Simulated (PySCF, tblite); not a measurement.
# C3H5BCl3Ga: geometry, infrared bands and NMR shifts

Wanted: the infrared bands and NMR shifts of C3H5BCl3Ga (`C#[C][Ga-]1([CH2]Cl)[Cl+][BH2-][Cl+]1`), by calculation.

Programs: tblite 0.8.0 and PySCF 2.14.0, with density-fitted response routines of our own. Each step states its level of theory. These are calculated values for one molecule in the gas phase, unless marked as measured. Atoms count from 0, in the outputs and in this text.

## 1. The starting structure

13 atoms, charge 0, multiplicity 1; geometry from: force field or distance geometry start.

Bonds of the start (Å): C0–C1 1.20, C1–Ga2 1.95, Ga2–C3 1.98, C3–Cl4 1.81, Ga2–Cl5 2.19, Cl5–B6 1.86, B6–Cl7 1.86, Cl7–Ga2 2.19, C0–H8 1.07, C3–H9 1.11, C3–H10 1.11, B6–H11 1.18, B6–H12 1.20.

## 2. Optimising the geometry with GFN2-xTB

The job: settings as JSON, then the geometry in Å.

```
{"job": {"kind": "relax", "xc": "GFN2-xTB", "basis": "xTB"}, "charge": 0, "multiplicity": 1}
C     -1.454900     3.063300     0.477800
C     -0.956700     1.988400     0.285300
Ga    -0.130200     0.241500     0.036500
C     -1.408000    -1.247000    -0.266300
Cl    -2.655600    -1.366900     1.039400
Cl     1.538900     0.246500    -1.384900
B      2.449300    -0.835000    -0.169100
Cl     1.580200    -0.192200     1.340300
H     -1.909800     4.019800     0.656900
H     -0.835500    -2.196600    -0.292300
H     -1.994800    -1.093000    -1.192300
H      3.612900    -0.646700    -0.187100
H      2.159700    -1.981600    -0.361900
```

Started as:

```sh
$ OMP_NUM_THREADS=1 python probes_run.py task.json out
```

This one command runs all jobs of the session in turn.

The log of the run:

```text
step      E/eV     max force
  0    -682.54276    1.404
  1    -682.60157    2.523
  2    -682.70058    0.562
  3    -682.72448    0.435
  4    -682.75444    0.374
  5    -682.76921    0.430
  6    -682.78881    0.332
  7    -682.79998    0.281
  8    -682.80851    0.310
  9    -682.81598    0.384
 10    -682.82668    0.384
 11    -682.83892    0.320
 12    -682.84995    0.304
 13    -682.85831    0.318
 14    -682.86608    0.314
 15    -682.87459    0.328
 16    -682.88444    0.368
 17    -682.89468    0.367
 18    -682.90330    0.292
 19    -682.91089    0.225
 20    -682.91739    0.212
 21    -682.92239    0.265
 22    -682.92678    0.258
 23    -682.92983    0.152
 24    -682.93181    0.171
 25    -682.93402    0.198
 26    -682.93745    0.210
 27    -682.94235    0.286
 28    -682.94822    0.280
 29    -682.95422    0.210
 30    -682.96035    0.199
 31    -682.96560    0.215
 32    -682.97133    0.216
 33    -682.97518    0.168
 34    -682.97715    0.099
 35    -682.97820    0.072
 36    -682.97913    0.100
 37    -682.97999    0.091
 38    -682.98083    0.099
 39    -682.98172    0.093
 40    -682.98282    0.114
 41    -682.98412    0.112
 42    -682.98560    0.097
 43    -682.98727    0.131
 44    -682.98906    0.118
 45    -682.99081    0.109
 46    -682.99222    0.108
 47    -682.99330    0.085
 48    -682.99437    0.103
 49    -682.99594    0.172
 50    -682.99855    0.259
 51    -683.00212    0.260
 52    -683.00585    0.181
 53    -683.00895    0.175
 54    -683.01218    0.155
 55    -683.01581    0.157
 56    -683.02044    0.137
 57    -683.02213    0.121
 58    -683.02309    0.088
 59    -683.02390    0.073
 60    -683.02470    0.072
 61    -683.02529    0.049
 62    -683.02556    0.057
 63    -683.02574    0.045
 64    -683.02592    0.033
 65    -683.02612    0.034
 66    -683.02632    0.035
 67    -683.02654    0.044
 68    -683.02681    0.048
 69    -683.02712    0.045
 70    -683.02738    0.037
 71    -683.02752    0.022
 72    -683.02760    0.021
 73    -683.02767    0.024
 74    -683.02774    0.022
 75    -683.02781    0.022
 76    -683.02788    0.024
 77    -683.02797    0.030
 78    -683.02808    0.033
 79    -683.02819    0.028
 80    -683.02827    0.020
 81    -683.02833    0.017
 82    -683.02838    0.018
 83    -683.02844    0.021
 84    -683.02848    0.026
 85    -683.02852    0.018
 86    -683.02854    0.016
 87    -683.02857    0.016
 88    -683.02863    0.025
 89    -683.02872    0.049
 90    -683.02886    0.057
 91    -683.02902    0.053
 92    -683.02914    0.024
 93    -683.02922    0.020
 94    -683.02927    0.031
 95    -683.02932    0.034
 96    -683.02938    0.038
 97    -683.02943    0.016
 98    -683.02945    0.016
 99    -683.02948    0.020
100    -683.02953    0.028
101    -683.02961    0.041
102    -683.02968    0.025
103    -683.02973    0.022
104    -683.02974    0.020
105    -683.02975    0.010
106    -683.02976    0.008
```

Relaxation path: (not every step is listed)

```
step  energy from step 0 (eV)  largest force (eV/Å)
   0                   0.0000                1.4035
   1                  -0.0588                2.5233
   2                  -0.1578                0.5624
   3                  -0.1817                0.4349
   4                  -0.2117                0.3741
   5                  -0.2264                0.4299
   6                  -0.2460                0.3318
   7                  -0.2572                0.2813
   8                  -0.2657                0.3098
  17                  -0.3519                0.3669
  26                  -0.3947                0.2097
  35                  -0.4354                0.0725
  44                  -0.4463                0.1184
  53                  -0.4662                0.1752
  62                  -0.4828                0.0574
  71                  -0.4848                0.0217
  80                  -0.4855                0.0196
  89                  -0.4860                0.0486
  98                  -0.4867                0.0163
 101                  -0.4869                0.0408
 102                  -0.4869                0.0250
 103                  -0.4870                0.0218
 104                  -0.4870                0.0202
 105                  -0.4870                0.0099
 106                  -0.4870                0.0084
```

Close pairs (by a distance rule), those that changed most:

```csv
bond,before (Å),after (Å),change (Å)
Ga2–Cl4,3.158,2.606,-0.551
Ga2–Cl5,2.192,2.318,+0.125
Ga2–Cl7,2.194,2.269,+0.075
Ga2–C3,1.985,2.018,+0.033
B6–Cl7,1.857,1.888,+0.031
B6–H12,1.198,1.178,-0.020
C0–H8,1.074,1.055,-0.019
C3–H10,1.107,1.088,-0.019
```

The final coordinates are the input of the step that follows.

## 3. Harmonic vibrations with GFN2-xTB

The job: settings as JSON, then the geometry in Å.

```
{"job": {"kind": "ir", "xc": "GFN2-xTB", "basis": "xTB"}, "charge": 0, "multiplicity": 1}
C     -1.121636     3.005223     0.476212
C     -0.847789     1.854735     0.238574
Ga    -0.338322     0.009157    -0.131078
C     -1.731292    -1.412857    -0.459936
Cl    -2.268837    -1.072518     1.246144
Cl     1.509481     0.002567    -1.529826
B      2.570644    -0.571532    -0.091263
Cl     1.277829    -0.740104     1.273758
H     -1.376658     4.007787     0.683987
H     -1.437171    -2.462873    -0.495316
H     -2.598820    -1.262910    -1.099703
H      3.334870     0.276392     0.200489
H      3.023311    -1.632579    -0.329769
```

The log of the run:

```text
mode    cm-1     km/mol
  1      50.7      0.76
  2      54.6      0.22
  3      59.6      0.60
  4      70.7      1.30
  5      83.5      0.11
  6     111.8      1.04
  7     140.0      9.41
  8     189.9     14.39
  9     208.9     28.40
 10     222.8     18.91
 11     230.6     58.56
 12     312.4     11.69
 13     442.8     30.98
 14     464.6     19.37
 15     519.1     50.02
 16     556.7     68.70
 17     562.1      8.01
 18     648.1     15.46
 19     677.0     29.74
 20     679.5     33.78
 21     809.0     13.96
 22     915.3      0.00
 23    1013.1      3.06
 24    1028.4    173.00
 25    1081.7      1.51
 26    1209.0     68.13
 27    1392.8      3.40
 28    2151.1     18.76
 29    2569.9     61.99
 30    2593.8     61.82
 31    2945.7      2.88
 32    2977.4      4.23
 33    3323.0      1.15
```

Which atoms move in the most intense modes:

| cm⁻¹ | km/mol | atoms |
| --- | --- | --- |
| 231 | 58.6 | C1 73 %, Ga2 12 % |
| 519 | 50.0 | C3 55 %, Ga2 21 %, H10 12 % |
| 557 | 68.7 | H9 33 %, H10 29 %, C3 16 %, B6 14 % |
| 680 | 33.8 | H8 82 %, C0 17 % |
| 1028 | 173.0 | H11 45 %, H12 44 %, B6 10 % |
| 1209 | 68.1 | H12 46 %, H11 46 % |
| 2570 | 62.0 | H11 51 %, H12 46 % |
| 2594 | 61.8 | H12 47 %, H11 42 %, B6 11 % |

## 4. NMR shieldings: PBE0/pcSseg-1

The job, as its differences from that of step 3:

```diff
@@ -1,2 +1,2 @@
-{"job": {"kind": "ir", "xc": "GFN2-xTB", "basis": "xTB"}, "charge": 0, "multiplicity": 1}
+{"job": {"kind": "nmr", "xc": "PBE0", "basis": "pcSseg-1"}, "charge": 0, "multiplicity": 1}
 C     -1.121636     3.005223     0.476212
```

Level: GIAO PBE0/pcSseg-1 NMR shielding, non-relativistic, gas phase.

The log of the run:

```text
coarse grid: 59448 points
cycle   1  E = -3446.3507000083  dE =  3.663e-01  |g| = 1.071e+00  |ddm| = 3.686e+00
cycle   2  E = -3446.2782025454  dE =  7.250e-02  |g| = 1.290e+00  |ddm| = 1.651e+00
cycle   3  E = -3446.4706373263  dE = -1.924e-01  |g| = 8.988e-02  |ddm| = 1.020e+00
cycle   4  E = -3446.4705846763  dE =  5.265e-05  |g| = 7.837e-02  |ddm| = 1.221e-01
cycle   5  E = -3446.4721155129  dE = -1.531e-03  |g| = 1.536e-02  |ddm| = 5.847e-02
cycle   6  E = -3446.4721697311  dE = -5.422e-05  |g| = 3.837e-03  |ddm| = 1.386e-02
cycle   7  E = -3446.4721730848  dE = -3.354e-06  |g| = 1.487e-03  |ddm| = 4.414e-03
final grid: 120224 points
cycle   8  E = -3446.4722020781  dE =  6.594e-07  |g| = 2.219e-03  |ddm| = 3.452e-03
cycle   9  E = -3446.4722001908  dE =  1.887e-06  |g| = 3.494e-03  |ddm| = 4.968e-03
cycle  10  E = -3446.4722033220  dE = -3.131e-06  |g| = 3.506e-04  |ddm| = 2.996e-03
cycle  11  E = -3446.4722033517  dE = -2.970e-08  |g| = 6.077e-05  |ddm| = 2.491e-04
cycle  12  E = -3446.4722033526  dE = -9.231e-10  |g| = 4.027e-06  |ddm| = 5.316e-05
converged SCF energy = -3446.4722033526

GIAO shielding tensors (ppm)
atom      isotropic    diamagn.    paramagn.     s11        s22        s33       span
  0 C       85.357     259.455    -174.097     -3.933     -0.943    260.947    264.880
  1 C       94.049     264.857    -170.809     -6.159     -0.815    289.120    295.278
  2 Ga    1589.840    2635.122   -1045.282   1332.616   1600.612   1836.292    503.675
  3 C      152.001     255.075    -103.074    129.477    145.624    180.902     51.425
  4 Cl     966.774    1145.920    -179.146    856.915    996.079   1047.329    190.413
  5 Cl     864.304    1148.526    -284.223    620.368    901.006   1071.538    451.170
  6 B      106.121     185.374     -79.253     98.254    102.823    117.285     19.030
  7 Cl     877.459    1148.594    -271.135    615.708    952.121   1064.550    448.842
  8 H       29.922      32.605      -2.682     24.069     24.334     41.364     17.295
  9 H       28.577      29.753      -1.176     24.152     25.848     35.731     11.579
 10 H       28.416      29.188      -0.773     23.280     26.022     35.945     12.665
 11 H       27.699      27.542       0.156     23.331     27.060     32.705      9.374
 12 H       27.859      27.661       0.198     23.251     27.232     33.094      9.842
```

It took 72 s on 1 thread of Arm Neoverse N1, shared host; peak memory 1 GiB.

The references, computed at this level on geometries of the same kind, shield at (ppm): 1H TMS 31.72, 13C TMS 186.9, 11B BF3·OEt2 100.1, 35Cl HCl 950. Their shielding less the atom's gives the shift. The references are single molecules in the gas phase. Atoms listed in one row are averaged.

```
   atoms                                               environment  σ (ppm)  δ (ppm)
      C0                                    terminal alkyne carbon     85.4    101.6
      C1                                             alkyne carbon     94.0     92.9
      C3                               sp3 CH2 bonded to Cl and Ga    152.0     34.9
     H11  hydrogen on a boron bonded to 2 Cl, in a 4-membered ring    27.70     4.02
     H12  hydrogen on a boron bonded to 2 Cl, in a 4-membered ring    27.86     3.86
 H9, H10                hydrogen on an sp3 CH2 bonded to Cl and Ga    28.50     3.22
      H8                      hydrogen on a terminal alkyne carbon    29.92     1.79
     Ga2                                                               1590        –
Cl5, Cl7            chlorine bonded to B, Ga, in a 4-membered ring      871       79
     Cl4                                                                967      -17
      B6           boron bonded to 2 Cl, 2 H, in a 4-membered ring    106.1     -6.1
```

The run also stored atomic charges by several schemes (e):

```csv
atoms,Mulliken,IAO,Hirshfeld,ESP fit
C0,-0.25,-0.18,-0.09,-0.34
C1,-0.21,-0.31,-0.21,-0.24
Ga2,1.06,0.71,0.39,0.64
C3,-0.54,-0.53,-0.15,-0.54
Cl4,-0.15,-0.04,-0.03,-0.07
"Cl5, Cl7",-0.23,-0.01,0.03,-0.09
B6,0.01,-0.23,-0.01,0.09
```

Mayer bond orders: C0–C1 2.66, C1–Ga2 0.78, Ga2–C3 0.77, C3–Cl4 0.90, Ga2–Cl5 0.49, Cl5–B6 0.67, B6–Cl7 0.64, Cl7–Ga2 0.56.

## 5. Summary of results

| quantity | value |
| --- | --- |
| strongest single infrared mode (GFN2-xTB) | 1028 cm⁻¹, 173 km/mol |
| zero-point energy (GFN2-xTB) | 43.3 kcal/mol |
| 13C shifts against TMS (PBE0/pcSseg-1) | 101.6, 92.9, 34.9 ppm |
| 1H shifts against TMS (PBE0/pcSseg-1, means over atoms taken as alike) | 4.02, 3.86, 3.22, 1.79 ppm |
| 35Cl shifts against HCl (PBE0/pcSseg-1, means over atoms taken as alike) | 79, -17 ppm |
| 11B shifts against BF3·OEt2 (PBE0/pcSseg-1) | -6.1 ppm |
| shieldings of Ga (PBE0/pcSseg-1) | Ga2 1589.8 ppm |

What this shows: The optimisation took 106 steps and gained 0.487 eV; among the close pairs (by a distance rule), Ga2–Cl4 changed most, from 3.158 to 2.606 Å. All 33 modes are real, so the xTB geometry is a minimum. The strongest single mode, at 1028 cm⁻¹, moves mainly H11 and H12. Unscaled tight-binding wavenumbers are off by several per cent, some by more. Its intensities can rank the bands wrongly. At PBE0/pcSseg-1: The widest tensor belongs to Ga2: span 504 ppm, with a paramagnetic part of -1045 ppm. Spin-orbit coupling is left out, which matters for shieldings and couplings at and beside the heavy atoms.
